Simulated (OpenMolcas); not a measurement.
# A workflow on C3H9CoO3 (Co(OMe)3)

We compute a series of 11 runs (ROHF/ANO-RCC-MB, CASSCF(10,7)/ANO-RCC-VDZ, CASPT2[IPEA 0](10,7)/ANO-RCC-VDZ, SC-NEVPT2(10,7)/ANO-RCC-VDZ, MC-PDFT[ftrevPBE](10,7)/ANO-RCC-VDZ, CASPT2(10,7)/ANO-RCC-VDZ) of C3H9CoO3. 

The results are computed with OpenMolcas 26.06.

1 further run of the same task is left out (it didn't finish).

## Step 1: The molecule

C3H9CoO3 has 16 atoms, charge 0, and is taken as a quintet. As SMILES, `C[O][Co]([O]C)[O]C`. Geometry: a GFN2-xTB relaxation, a rough one for these elements and not checked as a minimum. This is one conformer, not always the lowest.

Bond lengths: Co1–O2 1.780 Å, O2–C3 1.373 Å, Co1–O7 1.780 Å, O7–C8 1.372 Å, Co1–O12 1.781 Å, O12–C13 1.373 Å, C3–H4 1.099 Å, C3–H5 1.100 Å, C3–H6 1.100 Å, C8–H9 1.099 Å, C8–H10 1.100 Å, C8–H11 1.100 Å, C13–H14 1.100 Å, C13–H15 1.100 Å, C13–H16 1.098 Å. Some angles: Co1–O2–C3 152.7°, O2–Co1–O7 120.4°, O2–Co1–O12 120.2°, O7–Co1–O12 119.4°, Co1–O7–C8 154.1°, Co1–O12–C13 152.6°, O2–C3–H4 111.9°, O2–C3–H5 109.9°, O2–C3–H6 109.8°, O7–C8–H9 112.0°.

## Step 2: A single-point energy at ROHF/ANO-RCC-MB (DKH2) (run 1)

step1.input reads:

```
&GATEWAY
 BasisSet
 Co.ANO-RCC-MB....
 Co1 0.020530 0.005060 -0.002510 angstrom
 End of Basis
 BasisSet
 O.ANO-RCC-MB....
 O2 1.610160 0.062450 -0.800750 angstrom
 O7 -1.212740 1.236090 -0.363760 angstrom
 O12 -0.356910 -1.296770 1.152060 angstrom
 End of Basis
 BasisSet
 C.ANO-RCC-MB....
 C3 2.874370 -0.418400 -1.037200 angstrom
 C8 -1.691110 2.354930 -0.998600 angstrom
 C13 -1.188550 -1.937530 2.036290 angstrom
 End of Basis
 BasisSet
 H.ANO-RCC-MB....
 H4 3.024570 -1.413430 -0.595540 angstrom
 H5 3.621760 0.267160 -0.611510 angstrom
 H6 3.051710 -0.484340 -2.120930 angstrom
 H9 -0.941280 2.799980 -1.667450 angstrom
 H10 -1.988320 3.109060 -0.254580 angstrom
 H11 -2.579940 2.096620 -1.593280 angstrom
 H14 -0.674040 -2.077540 2.998180 angstrom
 H15 -1.456220 -2.930530 1.646800 angstrom
 H16 -2.114000 -1.372800 2.212790 angstrom
 End of Basis

&SEWARD
 Relativistic=R02E00

&SCF
 UHF
 Spin=5
 PrOrbitals=1 2

&RASSCF
 FileOrb=$Project.UnaOrb
 Spin=5
 Nactel=4 0 0
 Inactive=37
 Ras2=4
 OutOrbitals=Canonical
 OrbListing=NoCore
```

Run with:

```
export MOLCAS_MEM=1860
pymolcas step1.input > step1.log
```

The program printed, cut to the lines that bear on the results:

```text
--- Start Module: gateway ---
[...]
--- Stop Module: gateway /rc=_RC_ALL_IS_WELL_ ---
[...]
      Basis functions           57
[...]
--- Start Module: scf ---
[...]
       Convergence after 265 Iterations
[...]
::    Total SCF energy                              -1735.0733936763
[...]
      Total spin, S                                     2.0018512774
[...]
--- Stop Module: scf /rc=_RC_ALL_IS_WELL_ ---
[...]
--- Start Module: rasscf ---
[...]
      Number of active orbitals                  4
[...]
      Spin quantum number                      2.0
[...]
      Active orbitals                            4
[...]
      Number of CSFs                             1
[...]
      Number of root(s) required                 1
[...]
      Convergence after 12 iterations
[...]
      printout of CI-coefficients larger than  0.05 for root  1
      energy=   -1735.070658
      conf/sym  1111     Coeff  Weight
             1  uuuu   1.00000 1.00000
      Natural orbitals and occupation numbers for root  1
      sym 1:   1.000000   1.000000   1.000000   1.000000
      ************************************************************************************************************************
      *                                                    Final results                                                     *
[...]
::    RASSCF root number  1 Total energy:  -1735.07065783
[...]
      Total electronic charge=   78.000000
      Total            charge=   -0.000000
[...]
      Dipole Moment (debye):
      Origin of the operator (angstrom)=    0.0114    0.0020   -0.0021
                   X=  7.0197E+00               Y= -3.7350E-01               Z= -2.9149E+00           Total=  7.6100E+00
      Quadrupole Moment (debye*angstrom):
[...]
--- Stop Module: rasscf /rc=_RC_ALL_IS_WELL_ ---
[...]
```

Run time: 40 s. Hardware: 1 thread of Arm Neoverse V1, shared host; peak memory 0.41 GiB.

(Part 1 of 3 ends here.)
